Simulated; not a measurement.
This script for the DFT code, driven from Python starts 4 runs on CH4FIOSi, SMILES CO[SiH](F)I. What input does the engine get in each?

The script, `ch4fiosi.py`:
```python
# -*- coding: utf-8 -*-
"""One geometry of CH4FIOSi, method by method."""

from dataclasses import dataclass
from pathlib import Path

import dft as az
import numpy as np


@dataclass(frozen=True)
class Options:
    basis: str = "def2-SVP"


opts = Options()

GEOMETRY = """
C    -0.18220   -1.28350   -0.55570
O     0.69050   -0.51350    0.22280
Si    0.24150    1.01990    0.70820
F    -1.24580    1.08980    0.86820
I     0.99080    2.62540   -0.98430
H     0.22270   -2.18680   -0.81980
H    -1.12930   -1.43550   -0.01100
H    -0.41540   -0.70180   -1.51290
H     0.91580    1.33970    2.06740
"""


def main():
    ch4fiosi = az.Crystal.molecule()
    for line in GEOMETRY.strip().splitlines():
        symbol, *xyz = line.split()
        ch4fiosi = ch4fiosi.atom(symbol, [float(v) for v in xyz])

    setup = ch4fiosi.calculation().basis(gaussian=opts.basis)

    print("functional    E (Ha)        dipole (D)   HOMO (eV)  LUMO (eV)")
    for name in ["hf", "r2scan0", "pbe", "blyp"]:
        report = setup.functional(name).forces().orbitals().run(threads=1, runs_dir="runs").report
        lines = Path(report["orbitals_path"]).read_text().splitlines()
        field_of = lambda key: [line.split("=")[1].strip() for line in lines if line.startswith(key)]
        orbitals = [(27.211386 * float(e), s, float(n)) for e, s, n in zip(field_of("Ene="), field_of("Spin="), field_of("Occup="))]
        homo = max(e for e, _, n in orbitals if n > 0.5)
        lumo = min(e for e, _, n in orbitals if n < 0.5)
        dipole = 4.803205 * np.linalg.norm(report["charge_distribution"]["dipole_moment_e_ang"])
        print(f"{name:10s} {report['free_energy_ev'] / 27.211386246:14.6f} {dipole:9.3f} {homo:11.3f} {lumo:10.3f}")


if __name__ == "__main__":
    main()
```

Run 1:
```yaml
crystal:
  periodic: [false, false, false]
  atoms:
    - { symbol: C, position_ang: [-0.1822, -1.2835, -0.5557] }
    - { symbol: O, position_ang: [0.6905, -0.5135, 0.2228] }
    - { symbol: Si, position_ang: [0.2415, 1.0199, 0.7082] }
    - { symbol: F, position_ang: [-1.2458, 1.0898, 0.8682] }
    - { symbol: I, position_ang: [0.9908, 2.6254, -0.9843] }
    - { symbol: H, position_ang: [0.2227, -2.1868, -0.8198] }
    - { symbol: H, position_ang: [-1.1293, -1.4355, -0.011] }
    - { symbol: H, position_ang: [-0.4154, -0.7018, -1.5129] }
    - { symbol: H, position_ang: [0.9158, 1.3397, 2.0674] }
basis:
  gaussian:
    orbitals: def2-SVP
hamiltonian:
  xc: hf
output:
  orbitals: {}
  forces: true
```

Run 2, against run 1:
```diff
-  xc: hf
+  xc: r2scan0
```

Run 3, against run 1:
```diff
-  xc: hf
+  xc: pbe
```

Run 4, against run 1:
```diff
-  xc: hf
+  xc: blyp
```

```console
$ python ch4fiosi.py
functional    E (Ha)        dipole (D)   HOMO (eV)  LUMO (eV)
hf            -799.939475     1.454     -10.407      3.555
r2scan0       -802.554511     1.421      -8.002      0.044
pbe           -802.224655     1.349      -6.480     -0.969
blyp          -802.507955     1.325      -6.265     -0.824
```

Reading the output:
- Total energies depend on the basis set; only differences at equal settings carry meaning.
- The geometry is a force-field or estimated start, not a minimum of this method, and the basis set is short of its limit. A lower total doesn't mark the better method: functionals have no common bound, and MP2 and coupled cluster aren't variational.
- def2 sets replace the cores of elements past krypton by effective core potentials.
- Levels such as HOMO and LUMO are orbital energies: with these approximate functionals they aren't the ionisation energy and electron affinity, and their gap isn't the fundamental gap.
- The whole script took 16 s on 1 thread of Intel(R) Xeon(R) Processor @ 2.30GHz, with other jobs on the host, peak memory 0.37 GiB.
